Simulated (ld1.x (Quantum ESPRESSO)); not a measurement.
# Tl: generating and testing a PAW potential

Do these settings give a usable potential? It is generated, then checked for transferability, scattering, ghosts and hardness.

Method: ld1.x (Quantum ESPRESSO) 7.5, PBE, scalar-relativistic.

### Step 1. Starting point

The settings as typed:

```
element                 : thallium (Tl, Z = 81)
type                    : PAW
frozen core             : [Kr] 4d10 4f14
valence charge          : 21
reference configuration : 5s2 5p6 5d10 6s2 6p1
partial waves           : 5s (bound): rcut 1.60, rcutus 1.85 bohr; 6s (bound): rcut 1.60, rcutus 1.85 bohr; 5p (bound): rcut 1.60, rcutus 1.90 bohr; 6p (bound): rcut 1.60, rcutus 1.90 bohr; 5d (bound): rcut 0.90, rcutus 1.20 bohr; 5d channel at -0.05 Ry: rcut 0.90, rcutus 1.20 bohr
local potential         : all-electron potential smoothed inside 1.65 bohr (lloc = -1)
core correction         : not asked for
augmentation charge     : PSQ, inside the norm-conserving radii
```

The nodes and maxima of the atom's own shells, from an earlier all-electron run, set the scale for the radii.

All-electron outer shells of the reference configuration (PBE, scalar-relativistic, ld1.x):

| shell | level (eV) | outermost node (bohr) | outermost maximum (bohr) |
| --- | --- | --- | --- |
| 4d | -375.02 | 0.19 | 0.39 |
| 5s | -131.00 | 0.46 | 0.80 |
| 4f | -114.03 | – | 0.36 |
| 5p | -76.10 | 0.50 | 0.91 |
| 5d | -15.49 | 0.53 | 1.11 |
| 6s | -9.55 | 1.04 | 2.08 |
| 6p | -2.37 | 1.23 | 2.91 |

### Step 2. The generation run

The input, Tl.in:

```
 &input
   title='Tl', zed=81., rel=1, dft='PBE', iswitch=3,
   config='[Xe] 4f14 5d10 6s2 6p1',
   nld=3, rlderiv=2.05, eminld=-12.0, emaxld=5.0, deld=0.04
 /
 &inputp
   pseudotype=3, lpaw=.true., tm=.true., lloc=-1, rcloc=1.65,
   nlcc=.false.,
   which_augfun='PSQ', rmatch_augfun_nc=.true.,
   file_pseudopw='Tl.UPF', file_wfcaegen='ae.wfc', file_wfcncgen='nc.wfc', file_beta='beta', file_chi='chi', file_wfcusgen='us.wfc'
 /
6
5S  1  0   2.00   0.00  1.60  1.85  0.0
6S  2  0   2.00   0.00  1.60  1.85  0.0
5P  2  1   6.00   0.00  1.60  1.90  0.0
6P  3  1   1.00   0.00  1.60  1.90  0.0
5D  3  2  10.00   0.00  0.90  1.20  0.0
5D  3  2   0.00  -0.05  0.90  1.20  0.0
 &test
   configts(1)='5s2 5p6 5d10 6s2 6p1'
 /
```

Command:

```bash
ld1.x < Tl.in > Tl.out
```

What the program wrote to Tl.out (without the banner and most projector matrices):

```text
     Program LD1 v.7.5
     --------------------------- All-electron run ----------------------------

     Tl
     scalar relativistic calculation

     atomic number is 81.00
     dft =PBE   lsd =0 sic =0 latt =0  beta=0.20 tr2=1.0E-14
     Exchange-correlation= PBE
                           (   1   4   3   4   0   0   0)
     mesh =1281 r(mesh) = 100.03807 a.u. xmin = -7.00 dx = 0.01250
     1 Ry =  13.60569312 eV, c = 137.03599908

     n l     nl                  e(Ry)          e(Ha)          e(eV)
     1 0     1S 1( 2.00)     -6294.3326     -3147.1663    -85638.7575
     2 0     2S 1( 2.00)     -1120.6766      -560.3383    -15247.5817
     2 1     2P 1( 6.00)      -963.6756      -481.8378    -13111.4741
     3 0     3S 1( 2.00)      -267.4966      -133.7483     -3639.4772
     3 1     3P 1( 6.00)      -222.3208      -111.1604     -3024.8283
     4 0     4S 1( 2.00)       -59.7044       -29.8522      -812.3193
     4 1     4P 1( 6.00)       -44.9000       -22.4500      -610.8951
     3 2     3D 1(10.00)      -175.5770       -87.7885     -2388.8473
     5 0     5S 1( 2.00)        -9.6283        -4.8142      -131.0001
     5 1     5P 1( 6.00)        -5.5930        -2.7965       -76.0966
     4 2     4D 1(10.00)       -27.5636       -13.7818      -375.0225
     4 3     4F 1(14.00)        -8.3807        -4.1904      -114.0254
     5 2     5D 1(10.00)        -1.1382        -0.5691       -15.4857
     6 0     6S 1( 2.00)        -0.7016        -0.3508        -9.5458
     6 1     6P 1( 1.00)        -0.1742        -0.0871        -2.3703

     final scf error:  7.8E-15 reached in  26 iterations

     Etot =  -40491.900530 Ry,  -20245.950265 Ha, -550920.372580 eV

     Ekin =   45624.297902 Ry,   22812.148951 Ha,  620750.196201 eV
     Encl = -101000.877865 Ry,  -50500.438932 Ha,-1374186.949381 eV
     Eh   =   15641.308833 Ry,    7820.654417 Ha,  212810.848030 eV
     Exc  =    -756.629401 Ry,    -378.314700 Ha,  -10294.467431 eV

     normalization and overlap integrals

     s(1S/1S) =  1.000000  <r> =   0.0163  <r2> =    0.0004  r(max) =   0.0100
     s(2S/2S) =  1.000000  <r> =   0.0687  <r2> =    0.0056  r(max) =   0.0582
     s(2P/2P) =  1.000000  <r> =   0.0623  <r2> =    0.0048  r(max) =   0.0482
     s(3S/3S) =  1.000000  <r> =   0.1775  <r2> =    0.0361  r(max) =   0.1642
     s(3P/3P) =  1.000000  <r> =   0.1793  <r2> =    0.0373  r(max) =   0.1642
     s(4S/4S) =  1.000000  <r> =   0.3916  <r2> =    0.1730  r(max) =   0.3699
     s(4P/4P) =  1.000000  <r> =   0.4176  <r2> =    0.1981  r(max) =   0.3889
     s(3D/3D) =  1.000000  <r> =   0.1624  <r2> =    0.0309  r(max) =   0.1327
     s(5S/5S) =  1.000000  <r> =   0.8770  <r2> =    0.8622  r(max) =   0.8030
     s(5P/5P) =  1.000000  <r> =   1.0076  <r2> =    1.1466  r(max) =   0.9099
     s(4D/4D) =  1.000000  <r> =   0.4398  <r2> =    0.2233  r(max) =   0.3938
     s(4F/4F) =  1.000000  <r> =   0.4677  <r2> =    0.2629  r(max) =   0.3563
     s(5D/5D) =  1.000000  <r> =   1.3903  <r2> =    2.2762  r(max) =   1.1113
     s(6S/6S) =  1.000000  <r> =   2.4783  <r2> =    7.0215  r(max) =   2.0762
     s(6P/6P) =  1.000000  <r> =   3.8559  <r2> =   17.6756  r(max) =   2.9097

     ------------------------ End of All-electron run ------------------------

     --------------------- Generating PAW atomic setup --------------------

      Generating local potential from pseudized AE potential:
      Matching radius rcloc =   1.6500

      Local pseudo, rcloc= 1.658 Estimated cut-off energy=     9.23 Ry

      Computing core charge for PAW:

       r > 0.69 : true rho core
       r < 0.69 : rho core = a sin(br)/r    a=  65.35  b=   3.88

      Integrated core pseudo-charge :  15.27
      Wfc-us  5S rcutus= 1.832  Estimated cut-off energy=    17.76 Ry
      Wfc-us  6S rcutus= 1.832  Estimated cut-off energy=    12.47 Ry
      Wfc-us  5P rcutus= 1.879  Estimated cut-off energy=    25.20 Ry
      Wfc-us  6P rcutus= 1.879  Estimated cut-off energy=    46.97 Ry
      Wfc-us  5D rcutus= 1.198  Estimated cut-off energy=    78.11 Ry
      Wfc-us  5D rcutus= 1.198  Estimated cut-off energy=    80.18 Ry

     Required augmentation: PSQ   radius:    1.900000

     Q pseudized with Bessel functions
     Expected ecutrho=     474.9406 due to l1=  2   l2=  2

     Estimated PAW energy =-1062.562833 Ryd

     The PAW screened D coefficients
    -1.75329    -1.94656     0.00000     0.00000     0.00000     0.00000
    -1.94656     0.60544     0.00000     0.00000     0.00000     0.00000
     0.00000     0.00000    -2.79061     1.46248     0.00000     0.00000
     0.00000     0.00000     1.46248     0.70725     0.00000     0.00000
     0.00000     0.00000     0.00000     0.00000    -0.67832    -0.54005
     0.00000     0.00000     0.00000     0.00000    -0.54005    -0.43064

     The PAW descreened D coefficients (US)
     3.57084     2.50897     0.00000     0.00000     0.00000     0.00000
     2.50897     1.67796     0.00000     0.00000     0.00000     0.00000
     0.00000     0.00000     3.95252    -1.07777     0.00000     0.00000
     0.00000     0.00000    -1.07777    -4.55292     0.00000     0.00000
     0.00000     0.00000     0.00000     0.00000    -0.74765    -0.60300
     0.00000     0.00000     0.00000     0.00000    -0.60300    -0.48691

     ------------------- End of pseudopotential generation -------------------

     [... the all-electron block is printed once more ...]


     Computing logarithmic derivative in   2.03770
     Computing logarithmic derivative in   2.03770
     Computing the partial wave expansion
     R is outside the sphere for l=    0 j= 0.00
     R is outside the sphere for l=    0 j= 0.00
     R is outside the sphere for l=    1 j= 0.00
     R is outside the sphere for l=    1 j= 0.00
     R is outside the sphere for l=    2 j= 0.00
     R is outside the sphere for l=    2 j= 0.00

     ---------------------- Testing the pseudopotential ----------------------

     Tl
     scalar relativistic calculation

     atomic number is 81.00   valence charge is 21.00
     dft = SLA  PW   PBX  PBC   lsd =0 sic =0 latt =0  beta=0.20 tr2=1.0E-14
     mesh =1281 r(mesh) = 100.03807 xmin = -7.00 dx = 0.01250

     n l     nl             e AE (Ry)        e PS (Ry)    De AE-PS (Ry)
     1 0     5S   1( 2.00)       -9.62833       -9.62821       -0.00012
     2 1     5P   1( 6.00)       -5.59299       -5.59290       -0.00009
     3 2     5D   1(10.00)       -1.13818       -1.13813       -0.00005
     2 0     6S   1( 2.00)       -0.70160       -0.70159       -0.00001
     3 1     6P   1( 1.00)       -0.17421       -0.17420       -0.00001

     eps = 7.3E-15  iter =  9

     Etot =  -40491.900530 Ry,  -20245.950265 Ha, -550920.372580 eV
     Etotps = -1062.562862 Ry,    -531.281431 Ha,  -14456.904222 eV

     Ekin =     567.782967 Ry,     283.891484 Ha,    7725.080812 eV
     Encl =   -1164.390715 Ry,    -582.195357 Ha,  -15842.342738 eV
     Ehrt =     290.674697 Ry,     145.337349 Ha,    3954.830730 eV
     Ecxc =    -756.629812 Ry,    -378.314906 Ha,  -10294.473027 eV

     ---------------------- End of pseudopotential test ----------------------
```

Wall time 2.6 s (1 thread of Neoverse-V1, shared host). (Generation and the later configuration tests together.)

All-electron and pseudo partial waves u(r) = r·R(r), from the program's wave files:

| r (bohr) | 6s AE | 6s PS | 5d AE | 5d PS |
| --- | --- | --- | --- | --- |
| 0.095 | -0.0866 | -0.0083 | 0.3151 | 0.0040 |
| 0.190 | -0.0264 | -0.0143 | -0.0211 | 0.0308 |
| 0.285 | 0.2190 | -0.0161 | -0.4154 | 0.0959 |
| 0.380 | 0.1493 | -0.0118 | -0.4324 | 0.2033 |
| 0.475 | -0.0700 | 0.0001 | -0.1962 | 0.3442 |
| 0.570 | -0.2576 | 0.0206 | 0.1179 | 0.5006 |
| 0.665 | -0.3461 | 0.0502 | 0.4092 | 0.6508 |
| 0.760 | -0.3373 | 0.0889 | 0.6377 | 0.7763 |
| 0.855 | -0.2581 | 0.1361 | 0.7962 | 0.8669 |
| 0.950 | -0.1376 | 0.1908 | 0.8917 | 0.9211 |
| 1.045 | 0.0000 | 0.2513 | 0.9369 | 0.9447 |
| 1.140 | 0.1382 | 0.3159 | 0.9445 | 0.9450 |
| 1.235 | 0.2666 | 0.3824 | 0.9258 | 0.9258 |
| 1.330 | 0.3798 | 0.4482 | 0.8896 | 0.8896 |
| 1.425 | 0.4756 | 0.5112 | 0.8427 | 0.8427 |
| 1.520 | 0.5536 | 0.5691 | 0.7898 | 0.7898 |
| 1.615 | 0.6147 | 0.6197 | 0.7344 | 0.7344 |
| 1.710 | 0.6604 | 0.6613 | 0.6787 | 0.6787 |
| 1.805 | 0.6928 | 0.6928 | 0.6243 | 0.6243 |
| 1.900 | 0.7134 | 0.7134 | 0.5722 | 0.5722 |
| 1.995 | 0.7240 | 0.7240 | 0.5229 | 0.5229 |
| 2.090 | 0.7264 | 0.7264 | 0.4768 | 0.4768 |
| 2.185 | 0.7219 | 0.7219 | 0.4340 | 0.4340 |
| 2.280 | 0.7117 | 0.7117 | 0.3944 | 0.3944 |
| 2.375 | 0.6972 | 0.6972 | 0.3580 | 0.3580 |
| 2.470 | 0.6790 | 0.6790 | 0.3247 | 0.3247 |

[end of part 1 of 2]
